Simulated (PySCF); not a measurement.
# C₄H₁₂AlAs: NMR shifts at several levels of theory, part 2 of 2

PySCF 2.14.0. Atoms count from 0.

### Step 6. NMR shieldings: B3LYP/pcSseg-1

What the job is given:

```
{"job": {"kind": "nmr", "xc": "B3LYP", "basis": "pcSseg-1", "pop": false}, "charge": 0, "multiplicity": 1}
As     2.113990     0.456988     0.964365
Al     1.215916    -1.279293    -0.799333
C     -0.697764    -0.767298    -0.879533
C     -1.026889     0.732757    -1.108033
C     -1.422206     0.845606     0.377033
C     -1.470092    -0.692073     0.465285
H      3.585781     0.393297     1.300926
H      2.036424     1.944991     0.714538
H      1.594190     0.463728     2.382794
H      1.635127    -2.571424     0.056548
H      2.195273    -0.807961    -1.980632
H     -1.161586    -1.442005    -1.622438
H     -1.893526     0.883181    -1.772292
H     -0.222954     1.398826    -1.467155
H     -2.347265     1.393889     0.612778
H     -0.623861     1.284353     0.999645
H     -1.017985    -1.159197     1.357569
H     -2.501803    -1.072093     0.386941
```

Level: GIAO B3LYP/pcSseg-1 NMR shielding, non-relativistic, gas phase.

What it wrote:

```text
coarse grid: 64072 points
cycle   1  E = -2637.6270968166  dE = -5.524e-01  |g| = 8.733e-01  |ddm| = 3.768e+00
cycle   2  E = -2637.5699062342  dE =  5.719e-02  |g| = 8.887e-01  |ddm| = 1.260e+00
cycle   3  E = -2637.6998337157  dE = -1.299e-01  |g| = 1.895e-01  |ddm| = 9.436e-01
cycle   4  E = -2637.7087611761  dE = -8.927e-03  |g| = 5.047e-02  |ddm| = 2.153e-01
cycle   5  E = -2637.7091323377  dE = -3.712e-04  |g| = 8.721e-03  |ddm| = 4.625e-02
cycle   6  E = -2637.7091475278  dE = -1.519e-05  |g| = 1.778e-03  |ddm| = 1.163e-02
cycle   7  E = -2637.7091484168  dE = -8.891e-07  |g| = 6.725e-04  |ddm| = 2.906e-03
final grid: 134264 points
cycle   8  E = -2637.7090989207  dE = -2.955e-08  |g| = 8.397e-04  |ddm| = 2.883e-03
cycle   9  E = -2637.7090987770  dE =  1.437e-07  |g| = 1.137e-03  |ddm| = 1.811e-03
cycle  10  E = -2637.7090990953  dE = -3.184e-07  |g| = 4.844e-05  |ddm| = 1.015e-03
cycle  11  E = -2637.7090990958  dE = -5.052e-10  |g| = 9.186e-06  |ddm| = 6.230e-05
converged SCF energy = -2637.7090990958

GIAO shielding tensors (ppm)
atom      isotropic    diamagn.    paramagn.     s11        s22        s33       span
  0 As    1733.271    2879.022   -1145.751   1711.561   1733.781   1754.470     42.909
  1 Al     410.199     794.051    -383.852    376.837    392.762    460.998     84.161
  2 C      163.799     249.631     -85.831    141.843    170.635    178.920     37.077
  3 C      152.166     247.238     -95.072    138.080    149.213    169.206     31.127
  4 C      153.363     249.920     -96.557    140.165    151.461    168.463     28.298
  5 C      152.157     247.287     -95.130    137.892    149.330    169.248     31.357
  6 H       27.833      28.027      -0.194     21.404     21.547     40.547     19.143
  7 H       27.814      29.796      -1.982     21.082     23.023     39.337     18.255
  8 H       27.816      29.810      -1.994     21.089     23.018     39.341     18.252
  9 H       27.221      28.409      -1.188     23.775     25.662     32.226      8.452
 10 H       27.221      28.396      -1.174     23.764     25.652     32.248      8.484
 11 H       30.131      30.494      -0.362     26.731     27.799     35.864      9.134
 12 H       28.866      29.876      -1.010     25.950     26.395     34.253      8.303
 13 H       29.692      31.200      -1.508     25.615     28.872     34.588      8.973
 14 H       29.428      29.800      -0.372     25.489     26.814     35.981     10.493
 15 H       30.137      33.501      -3.364     25.862     31.345     33.204      7.342
 16 H       29.673      31.130      -1.457     25.635     28.753     34.630      8.995
 17 H       28.868      29.864      -0.996     25.949     26.394     34.262      8.313
```

Run time: 26 s. Hardware: 1 thread, shared host.

This run: δ C3 27.1, C4 25.9, C2 15.4, As0 131, H9 4.16, H6 3.56 ppm (means over like atoms).

### Step 7. Shielding tensors: PBE0/pcSseg-1

Same as in step 6 but for these lines:

```diff
@@ -1,2 +1,2 @@
-{"job": {"kind": "nmr", "xc": "B3LYP", "basis": "pcSseg-1", "pop": false}, "charge": 0, "multiplicity": 1}
+{"job": {"kind": "nmr", "xc": "PBE0", "basis": "pcSseg-1", "pop": false}, "charge": 0, "multiplicity": 1}
 As     2.113990     0.456988     0.964365
```

Level: GIAO PBE0/pcSseg-1 NMR shielding, non-relativistic, gas phase.

What it wrote:

```text
coarse grid: 64072 points
cycle   1  E = -2636.9771428102  dE = -5.337e-01  |g| = 8.048e-01  |ddm| = 3.750e+00
cycle   2  E = -2636.9513805248  dE =  2.576e-02  |g| = 7.503e-01  |ddm| = 1.079e+00
cycle   3  E = -2637.0378546340  dE = -8.647e-02  |g| = 1.522e-01  |ddm| = 7.586e-01
cycle   4  E = -2637.0434179353  dE = -5.563e-03  |g| = 4.295e-02  |ddm| = 1.723e-01
cycle   5  E = -2637.0437150378  dE = -2.971e-04  |g| = 6.379e-03  |ddm| = 3.891e-02
cycle   6  E = -2637.0437229209  dE = -7.883e-06  |g| = 1.282e-03  |ddm| = 8.297e-03
final grid: 134264 points
cycle   7  E = -2637.0436998805  dE = -1.349e-07  |g| = 1.316e-03  |ddm| = 4.243e-03
cycle   8  E = -2637.0436998066  dE =  7.394e-08  |g| = 1.528e-03  |ddm| = 3.397e-03
cycle   9  E = -2637.0437003983  dE = -5.917e-07  |g| = 1.259e-04  |ddm| = 1.651e-03
cycle  10  E = -2637.0437004029  dE = -4.614e-09  |g| = 1.930e-05  |ddm| = 1.528e-04
cycle  11  E = -2637.0437004030  dE = -6.048e-11  |g| = 4.529e-06  |ddm| = 2.226e-05
converged SCF energy = -2637.0437004030

GIAO shielding tensors (ppm)
atom      isotropic    diamagn.    paramagn.     s11        s22        s33       span
  0 As    1781.175    2879.637   -1098.462   1754.585   1784.736   1804.206     49.621
  1 Al     419.339     793.962    -374.624    385.083    402.773    470.160     85.078
  2 C      171.020     250.034     -79.014    148.758    178.140    186.161     37.403
  3 C      158.505     247.398     -88.893    144.629    155.851    175.037     30.408
  4 C      159.718     250.398     -90.680    146.705    158.235    174.214     27.509
  5 C      158.492     247.453     -88.961    144.444    155.961    175.073     30.629
  6 H       27.613      27.726      -0.113     21.061     21.192     40.586     19.525
  7 H       27.605      29.396      -1.792     20.756     22.707     39.350     18.594
  8 H       27.606      29.411      -1.804     20.764     22.700     39.355     18.590
  9 H       27.017      28.051      -1.034     23.523     25.425     32.102      8.579
 10 H       27.018      28.043      -1.025     23.513     25.416     32.124      8.610
 11 H       30.002      30.557      -0.555     26.321     27.528     36.157      9.836
 12 H       28.742      30.033      -1.291     25.677     26.112     34.439      8.762
 13 H       29.599      30.840      -1.241     25.332     28.719     34.747      9.415
 14 H       29.340      29.953      -0.613     25.227     26.541     36.252     11.026
 15 H       30.031      33.040      -3.008     25.553     31.221     33.319      7.766
 16 H       29.579      30.773      -1.194     25.351     28.598     34.788      9.438
 17 H       28.745      30.024      -1.279     25.675     26.112     34.447      8.772
```

It took 28 s on 1 thread, shared host.

Key values: δ C3 25.9, C4 24.7, C2 13.4, As0 129, H9 4.25, H6 3.66 ppm (means over like atoms).

### Step 8. Shielding tensors: mPW1PW91/pcSseg-1

Same as in step 7 but for these lines:

```diff
@@ -1,2 +1,2 @@
-{"job": {"kind": "nmr", "xc": "PBE0", "basis": "pcSseg-1", "pop": false}, "charge": 0, "multiplicity": 1}
+{"job": {"kind": "nmr", "xc": "mPW1PW91", "basis": "pcSseg-1", "pop": false}, "charge": 0, "multiplicity": 1}
 As     2.113990     0.456988     0.964365
```

Level: GIAO mPW1PW91/pcSseg-1 NMR shielding, non-relativistic, gas phase.

What it wrote:

```text
coarse grid: 64072 points
cycle   1  E = -2637.7157044207  dE = -5.334e-01  |g| = 7.980e-01  |ddm| = 3.749e+00
cycle   2  E = -2637.6900906580  dE =  2.561e-02  |g| = 7.457e-01  |ddm| = 1.077e+00
cycle   3  E = -2637.7767256747  dE = -8.664e-02  |g| = 1.507e-01  |ddm| = 7.557e-01
cycle   4  E = -2637.7821858727  dE = -5.460e-03  |g| = 4.232e-02  |ddm| = 1.698e-01
cycle   5  E = -2637.7824714671  dE = -2.856e-04  |g| = 6.390e-03  |ddm| = 3.830e-02
cycle   6  E = -2637.7824793520  dE = -7.885e-06  |g| = 1.302e-03  |ddm| = 8.342e-03
final grid: 134264 points
cycle   7  E = -2637.7824359474  dE = -1.438e-07  |g| = 1.336e-03  |ddm| = 4.338e-03
cycle   8  E = -2637.7824358716  dE =  7.587e-08  |g| = 1.553e-03  |ddm| = 3.415e-03
cycle   9  E = -2637.7824364758  dE = -6.042e-07  |g| = 1.261e-04  |ddm| = 1.661e-03
cycle  10  E = -2637.7824364805  dE = -4.665e-09  |g| = 1.955e-05  |ddm| = 1.529e-04
cycle  11  E = -2637.7824364805  dE = -7.276e-11  |g| = 4.822e-06  |ddm| = 2.264e-05
converged SCF energy = -2637.7824364805

GIAO shielding tensors (ppm)
atom      isotropic    diamagn.    paramagn.     s11        s22        s33       span
  0 As    1769.602    2879.891   -1110.289   1743.551   1773.407   1791.850     48.299
  1 Al     419.175     794.024    -374.850    384.960    402.803    469.760     84.800
  2 C      170.209     250.297     -80.087    148.143    177.132    185.353     37.209
  3 C      157.652     247.510     -89.857    143.938    154.930    174.089     30.151
  4 C      158.817     250.539     -91.722    145.832    157.363    173.254     27.422
  5 C      157.641     247.562     -89.921    143.764    155.035    174.123     30.359
  6 H       27.672      27.780      -0.108     21.137     21.289     40.589     19.452
  7 H       27.665      29.488      -1.823     20.841     22.797     39.358     18.517
  8 H       27.667      29.503      -1.836     20.849     22.789     39.362     18.513
  9 H       27.112      28.151      -1.038     23.638     25.520     32.178      8.540
 10 H       27.113      28.142      -1.029     23.628     25.511     32.201      8.572
 11 H       30.074      30.612      -0.538     26.421     27.600     36.200      9.779
 12 H       28.818      30.070      -1.252     25.766     26.190     34.498      8.732
 13 H       29.657      30.943      -1.286     25.410     28.786     34.775      9.365
 14 H       29.404      29.994      -0.590     25.311     26.617     36.283     10.972
 15 H       30.091      33.158      -3.067     25.621     31.285     33.367      7.746
 16 H       29.637      30.875      -1.237     25.429     28.667     34.817      9.388
 17 H       28.820      30.060      -1.239     25.765     26.189     34.506      8.741
```

Wall time 27 s (1 thread, shared host).

Key values: δ C3 25.9, C4 24.7, C2 13.3, As0 128, H9 4.20, H6 3.65 ppm (means over like atoms).

### Step 9. Side by side: NMR shifts

Shifts (ppm) of some atoms, chosen among heavy atoms and hydrogens apart, means over like atoms, with basis size and wall time:

| run | C3 | C4 | C2 | H9 | H11 | As0 | Al1 | functions | time |
| --- | --- | --- | --- | --- | --- | --- | --- | --- | --- |
| KT2/pcSseg-1 | 29.8 | 28.5 | 19.0 | 4.41 | 1.61 | 127 | 73.8 | 193 | 34 s |
| KT3/pcSseg-1 | 29.5 | 28.1 | 18.4 | 4.11 | 1.48 | 130 | 68.1 | 193 | 34 s |
| B97-D/pcSseg-1 | 28.4 | 27.2 | 16.5 | 4.16 | 1.36 | 131 | 73.8 | 193 | 34 s |
| B3LYP/pcSseg-1 | 27.1 | 25.9 | 15.4 | 4.16 | 1.25 | 131 | 74.6 | 193 | 26 s |
| PBE0/pcSseg-1 | 25.9 | 24.7 | 13.4 | 4.25 | 1.27 | 129 | 69.9 | 193 | 28 s |
| mPW1PW91/pcSseg-1 | 25.9 | 24.7 | 13.3 | 4.20 | 1.24 | 128 | 68.8 | 193 | 27 s |

### Step 10. What came out

The summary covers parts 1 to 2.

| quantity | value |
| --- | --- |
| point group | Cs |
| rotational constants (main isotopes) | 2.62, 1.08, 0.89 GHz |
| 13C shifts against TMS (KT2/pcSseg-1, means over atoms taken as alike) | 29.8, 28.5, 19.0 ppm |
| 1H shifts against TMS (KT2/pcSseg-1, means over atoms taken as alike) | 4.41, 3.62, 2.75, 2.13, 1.90, 1.61, 1.47 ppm |
| 75As shifts against AsH3 (KT2/pcSseg-1) | 127 ppm |
| 27Al shifts against AlH4- (KT2/pcSseg-1) | 73.8 ppm |
| range of the shift of Al1 | 68.1 to 74.6 ppm |

Single values in the summary come from the first run of each kind that ended normally (KT2/pcSseg-1), which need not be the best level. Relaxing lowered the energy by 0.380 eV in 16 steps; the close pair that moved most is Al1–H9, from 1.565 to 1.606 Å. No frequency check was run at this level, so the end point may be a saddle. At KT2/pcSseg-1: The widest tensor belongs to Al1: span 76 ppm, with a paramagnetic part of -374 ppm. In ppm, Al1 moves most: its shift spreads over 6.5 ppm, from 68.1 (KT3/pcSseg-1) to 74.6 (B3LYP/pcSseg-1). Spin-orbit coupling is left out, which matters for shieldings and couplings at and beside the heavy atoms.
